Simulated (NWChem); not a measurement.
Molecule: C5H8; SMILES C(=C=C)(C)C

Computed with NWChem. Pople sets run with spherical d functions. All runs use the structure optimised with PBE0/def2-SVP. Computed dipoles belong to the equilibrium geometry; the measured one is vibrationally averaged.

Measured dipole moment: 0.55 D (NIST CCCBDB, as tabulated in the package chemicals).

```
level            dipole moment (D)  computed − measured  relative time (rough)
---------------  -----------------  -------------------  ---------------------
B3LYP/STO-3G                  0.52                -0.03                      1
B3LYP/3-21G                   0.58                +0.03                      2
B3LYP/6-31G*                  0.58                +0.03                      4
B3LYP/def2-SVP                0.63                +0.08                      3
B3LYP/def2-SVPD               0.61                +0.06                     10
B3LYP/def2-TZVP               0.63                +0.08                     10
```
